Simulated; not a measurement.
# BaTe: response to strain

Aim: deform BaTe (x and y strained by -3 %, z held) and compute stress, forces and field gradients with LAPW, PAW and all-electron datasets made for the crystal.

Program: an electronic-structure code. Level of theory: DFT PBE, scalar-relativistic. These are calculated values, not measurements.

1 further run of the same task is left out (set aside as unsound or not needed).

## Step 1: The system as given

Symmetry: Fm-3m, No. 225, cubic system. Conventional cell: a = 7.064 Å, b = 7.064 Å, c = 7.064 Å, α = 90.00°, β = 90.00°, γ = 90.00°. Around Ba (site symmetry m-3m) lie 6 Te at 3.53 Å. Te (site symmetry m-3m) is surrounded by 6 Ba at 3.53 Å.

Structure file:

```cif
data_structure
_symmetry_space_group_name_H-M 'Fm-3m'
_symmetry_Int_Tables_number 225
_cell_length_a 7.0639
_cell_length_b 7.0639
_cell_length_c 7.0639
_cell_angle_alpha 90.000
_cell_angle_beta 90.000
_cell_angle_gamma 90.000
_cell_volume 352.48
loop_
_atom_site_label
_atom_site_type_symbol
_atom_site_symmetry_multiplicity
_atom_site_Wyckoff_symbol
_atom_site_fract_x
_atom_site_fract_y
_atom_site_fract_z
_atom_site_occupancy
Ba1 Ba 4 a 0.00000 0.00000 0.00000 1
Te1 Te 4 b 0.50000 0.00000 0.00000 1
```

The file gives the conventional cell by its symmetry; the runs use the cell typed in the input.

Atoms are numbered in the order of the input: Ba1, Te2.

## Step 2: After the deformation

Space group Fm-3m before, I4/mmm after.

## Step 3: All-electron LAPW

The input, input.yaml:

```yaml
crystal:
  lattice:
    - [0.0, 3.4259811952, 3.5319393765]
    - [3.4259811952, 0.0, 3.5319393765]
    - [3.4259811952, 3.4259811952, 0.0]
  atoms:
    - { symbol: Ba, position: [0.0, 0.0, 0.0] }
    - { symbol: Te, position: [0.5, 0.5, 0.5] }
kpoints:
  mp_grid: { grid: [9, 9, 9] }
scf:
  occupations: { method: fermi_dirac, width: 0.03 }
hamiltonian:
  xc: pbe
  pseudopotentials: { kind: all_electron, lapw: { basis_error: 0.0005 } }
output:
  forces: true
  stress: true
  eigenvalues: true
```

Run with:

```console
> dft run input.yaml --threads 1 --pin off --max-ram 2048MiB --backend cpu --events-out ev --progress --plain --runs-dir out
```

Log, shortened:

```text
LAPW: plane waves up to 6.196 Å⁻¹, error target 5.0e-4 eV per atom; small_component_spin mean_spin; Te in spheres of 1.742 Å, 24 of its electrons in bands, Dirac shells []; Ba in spheres of 1.684 Å, 28 of its electrons in bands, Dirac shells []
[...]
Pseudopotentials: kind: all_electron
Pseudopotential: Ba, LAPW, valence charge 28, Koelling and Harmon's equation, gaussian nucleus
Pseudopotential: Te, LAPW, valence charge 24, Koelling and Harmon's equation, gaussian nucleus
Functional definition: PBE
[...]
Crystal: 2 atoms, lattice volume = 82.911 Å³
Basis set: ecut = 146.24417272326954 eV, 331 PW (Γ), exchange–correlation at level 2
Bands: 32, of which v1, the nominal top of the filled ones, is band 26 counted from 1 (25 counted from 0)
Symmetry: 16 space group operations
Space group: I4/mmm (ITA 139), of the structure as read, at distance tolerance 4.4e-5 Å
k-points: 75 of 729
[...]
SCF iter   1: F=—  HF=-406260.317791 eV  |F-HF|=—  |Δ(HF+E_count)|=         —  Δρ=1.44e-2  dr2=4.48e-1  ethr=8.62e-4  ⟨swp⟩=2.3  Hψ=15147  notcnv=0
[...]
the basis was enlarged: its passes take 114.0 KiB over the memory plan, 1 of 1 planned eigensolver slots
[...]
SCF iter   7: F=-406260.247398 eV  HF=-406260.247398 eV  |F-HF|=2.39e-9  |Δ(HF+E_count)|=   2.21e-7  Δρ=1.36e-6  dr2=1.75e-9  ethr=7.77e-11  ⟨swp⟩=3.1  Hψ=8255  notcnv=0
[...]
SCF converged after 7 iterations
Free energy (F): -406260.247398 eV
[...]
E sigma→0 (E₀):  -406260.247398 eV
Fermi energy:    9.744424 eV
[...]
--- Forces (eV/Å), atoms counted from 1 ---
  atom   1  Ba     0.00000000     0.00000000    -0.00000000
  atom   2  Te     0.00000000     0.00000000    -0.00000000
[...]
--- Stress (GPa, compression-positive) ---
        2.837961       0.000000       0.000000
        0.000000       2.837961       0.000000
        0.000000       0.000000       0.596337
  P = ⅓ Tr σ = 2.0908 GPa (20.908 kbar)
--- Band table (eV; the first three rows and the last of 75) ---
[...]
```

Wall time 12 s (1 thread, shared host).

Result: pressure 2.09 GPa; gap on the k mesh 1.53 eV (an odd mesh misses the zone boundary).

## Step 4: PAW with frozen cores

Edit input.yaml of step 3 so:

```diff
@@ -14,3 +14,3 @@
   xc: pbe
-  pseudopotentials: { kind: all_electron, lapw: { basis_error: 0.0005 } }
+  pseudopotentials: { kind: paw }
 output:
@@ -19 +19,6 @@
   eigenvalues: true
+  efg: { contact_densities: true }
+  write_density: true
+  write_potential: true
+  elf: true
+  volumetric_format: npy
```

Run with:

```console
> dft run input.yaml --threads 1 --pin off --max-ram 2048MiB --backend cpu --events-out ev --progress --plain --runs-dir out
```

Log, shortened:

```text
Te, Ba: output.efg is read without spin–orbit coupling, which moves field gradients at and beside such atoms by some per cent and up to a factor of two; PAW files take it under magnetization.noncollinear and magnetization.spin_orbit
[...]
Pseudopotentials: kind: paw
Pseudopotential: Ba, paw, valence charge 10, recommended cutoff 420 eV (normal)
Pseudopotential: Te, paw, valence charge 16, recommended cutoff 420 eV (normal)
[... 1 set-up line as earlier in the session ...]
[...]
Crystal: 2 atoms, lattice volume = 82.911 Å³
Basis set: ecut = 420 eV, 1639 PW (Γ), exchange–correlation on 72×72×72 points (8 copies of the dense FFT grid, shifted against one another)
Bands: 17, of which v1, the nominal top of the filled ones, is band 13 counted from 1 (12 counted from 0)
[... 2 set-up lines as earlier in the session ...]
k-points: 75 of 729
[...]
  atom   1  Ba    -0.00000000     0.00000000     0.00000000
  atom   2  Te     0.00000000     0.00000000     0.00000000
[...]
--- Stress (GPa, compression-positive) ---
        2.834996       0.000000       0.000000
        0.000000       2.834996       0.000000
        0.000000       0.000000       0.593595
  P = ⅓ Tr σ = 2.0879 GPa (20.879 kbar)
--- PAW observables at the nuclei: V_zz in 10²¹ V/m², potentials from the cell's mean, atoms counted from 1 ---
  atom   1  Ba V_zz =    +3.193180   η = 0.0000   by run symmetry: allowed
            electrostatic potential = -9622.038524 V   contact ρ = 2065464.197802 e/Å³
  atom   2  Te V_zz =    +3.319118   η = 0.0000   by run symmetry: allowed
            electrostatic potential = -8647.730310 V   contact ρ = 1468703.603519 e/Å³
--- Band table (eV; the first three rows and the last of 75) ---
  k-point 0: bands = ["-28.1738", "-28.1690", "-28.1629", "-28.1629", "-28.1579", "-20.0657", "-5.2352", "-5.2352", "-5.2264", "-2.8182", "6.6906", "6.7713", "6.7713", "9.6073", "9.7875", "9.8054", "9.8054"]
[...]
```

It took 6.4 s on 1 thread, shared host.

In short: pressure 2.09 GPa; gap on the k mesh 1.53 eV (an odd mesh misses the zone boundary); Vzz Ba1 3.19 (η = 0.00), Te2 3.32 (η = 0.00) (10²¹ V/m²).

The fields are shown in the conventional cell of this run's space group, carried over from its grid by interpolation.

Density in a lattice plane of the grid's cell (edges 4.85 and 7.06 Å, at 0.000 of the third edge), which holds Ba and Te.

Values in e/Å³, 12 rows by 8 columns:
```
 1.36  1.17  0.19  0.03  0.03  0.03  0.19  1.17
 0.41  0.22  0.05  0.02  0.02  0.02  0.05  0.22
 0.12  0.09  0.04  0.02  0.01  0.02  0.04  0.09
 0.40  0.27  0.11  0.03  0.02  0.03  0.11  0.27
 4.16  0.97  0.25  0.06  0.03  0.06  0.25  0.97
16.38  3.79  0.36  0.08  0.03  0.08  0.36  3.79
 4.16  0.97  0.25  0.06  0.03  0.06  0.25  0.97
 0.40  0.27  0.11  0.03  0.02  0.03  0.11  0.27
 0.12  0.09  0.04  0.02  0.01  0.02  0.04  0.09
 0.41  0.22  0.05  0.02  0.02  0.02  0.05  0.22
 1.36  1.17  0.19  0.03  0.03  0.03  0.19  1.17
 0.19  1.38  0.34  0.05  0.03  0.05  0.34  1.38
```
Columns run along the first of these edges and rows up along the second, over one cell in 8 and 12 even steps from the bottom left corner. Atoms in the plane (fractional): Ba at (0.00, 0.00), Te at (0.00, 0.50).

ELF in the same plane.

Ten even steps from '0' (0.02) to '9' (0.87):
```
1499610000016994
9998300000003899
9873000000000378
2210000000000012
2211100000001112
7776531000135677
6778863000368877
3457874101478754
0036885101588630
1025785101587520
0036885101588630
3457874101478754
6778863000368877
7776531000135677
2211100000001112
2210000000000012
9873000000000378
9998300000003899
1499610000016994
0189710000017981
```
Columns run along the first of these edges and rows up along the second, over one cell in 16 and 20 even steps from the bottom left corner. Atoms in the plane (fractional): Ba at (0.00, 0.00), Te at (0.00, 0.50).

Both are smooth fields of the valence electrons: close to the nuclei they are not physical.

Outside the cores ELF peaks at 0.76 beside Te, off the lines to its neighbours, 1.4 Å from Te.

## Step 5: All-electron PAW on datasets made for the crystal

Edit input.yaml of step 4 so:

```diff
@@ -14,3 +14,3 @@
   xc: pbe
-  pseudopotentials: { kind: paw }
+  pseudopotentials: { kind: all_electron, datasets: crystal }
 output:
@@ -20,5 +20 @@
   efg: { contact_densities: true }
-  write_density: true
-  write_potential: true
-  elf: true
-  volumetric_format: npy
```

Run with:

```console
> dft run input.yaml --threads 1 --pin off --max-ram 2048MiB --backend cpu --events-out ev --progress --plain --runs-dir out
```

Log, shortened:

```text
[...]
Te, Ba: output.efg is read without spin–orbit coupling, which moves field gradients at and beside such atoms by some per cent and up to a factor of two; PAW files take it under magnetization.noncollinear and magnetization.spin_orbit
[...]
[... 1 set-up line as earlier in the session ...]
Pseudopotential: Ba, paw, valence charge 10, recommended cutoff 240 eV (normal), Koelling and Harmon's equation, gaussian nucleus
Pseudopotential: Te, paw, valence charge 16, recommended cutoff 240 eV (normal), Koelling and Harmon's equation, gaussian nucleus
[... 1 set-up line as earlier in the session ...]
[...]
Crystal: 2 atoms, lattice volume = 82.911 Å³
Basis set: ecut = 240 eV, 701 PW (Γ), exchange–correlation on 50×50×50 points (8 copies of the dense FFT grid, shifted against one another)
Bands: 12, of which v1, the nominal top of the filled ones, is band 8 counted from 1 (7 counted from 0)
[... 1 set-up line as earlier in the session ...]
[...]
--- Forces (eV/Å), atoms counted from 1 ---
  atom   1  Ba    -0.00000000     0.00000000     0.00000000
  atom   2  Te     0.00000000     0.00000000    -0.00000000
[...]
--- Stress (GPa, compression-positive) ---
        2.837110       0.000000       0.000000
        0.000000       2.837110       0.000000
        0.000000       0.000000       0.595655
  P = ⅓ Tr σ = 2.0900 GPa (20.900 kbar)
  It holds what live shells' own plane waves past their cutoff add
--- PAW observables at the nuclei: V_zz in 10²¹ V/m², potentials from the cell's mean, atoms counted from 1 ---
  atom   1  Ba V_zz =    +3.206854   η = 0.0000   by run symmetry: allowed
            electrostatic potential = -9622.001658 V   contact ρ = 2065103.735496 e/Å³
  atom   2  Te V_zz =    +3.301023   η = 0.0000   by run symmetry: allowed
            electrostatic potential = -8647.716143 V   contact ρ = 1468544.787637 e/Å³
--- Band table (eV; the first three rows and the last of 75) ---
  k-point 0: bands = ["-17.8470", "-3.0159", "-3.0159", "-3.0069", "-0.5976", "8.9114", "8.9918", "8.9918", "11.8273", "12.0076"]
[...]
```

Run time: 15 s. Hardware: 1 thread, shared host.

In short: pressure 2.09 GPa; gap on the k mesh 1.53 eV (an odd mesh misses the zone boundary); Vzz Ba1 3.21 (η = 0.00), Te2 3.30 (η = 0.00) (10²¹ V/m²).

## Step 6: Side by side

Stress (GPa, compression positive):

| method | xx | yy | zz | yz | xz | xy |
| --- | --- | --- | --- | --- | --- | --- |
| LAPW | 2.84 | 2.84 | 0.60 | 0.00 | 0.00 | 0.00 |
| PAW | 2.83 | 2.83 | 0.59 | 0.00 | 0.00 | 0.00 |
| crystal datasets | 2.84 | 2.84 | 0.60 | 0.00 | 0.00 | 0.00 |

| method | pressure (GPa) | gap on the k mesh (eV) | Vzz Ba1 (10²¹ V/m²) | Vzz Te2 (10²¹ V/m²) | SCF cycles, all passes | time |
| --- | --- | --- | --- | --- | --- | --- |
| LAPW | 2.09 | 1.53 | – | – | 7 | 12 s |
| PAW | 2.09 | 1.53 | 3.19 | 3.32 | 6 | 6.4 s |
| crystal datasets | 2.09 | 1.53 | 3.21 | 3.30 | 17 | 15 s |

## Step 7: Summary of results

| quantity | value |
| --- | --- |
| pressure | LAPW 2.09, PAW 2.09, crystal datasets 2.09 GPa |
| largest shear or deviatoric stress (LAPW) | 1.49 GPa |

In words: The largest part of the stress beyond the pressure is 1.49 GPa in size, in the zz component; the atoms are carried along and not relaxed. No run of the undeformed cell stands beside it, so the pressure holds what the given cell had before the change. PAW: stress within 0.01 GPa of LAPW. Crystal datasets: stress within 0.01 GPa of LAPW. Spin-orbit coupling is left out, though the cell holds Ba; in elements this heavy it can shift bands and gaps by tenths of an eV.

The gaps are Kohn-Sham values of a semilocal functional, not quasiparticle or optical gaps. Such gaps usually fall short of the measured ones; spin-orbit coupling, left out here, narrows gaps with Te, so the two errors partly cancel.
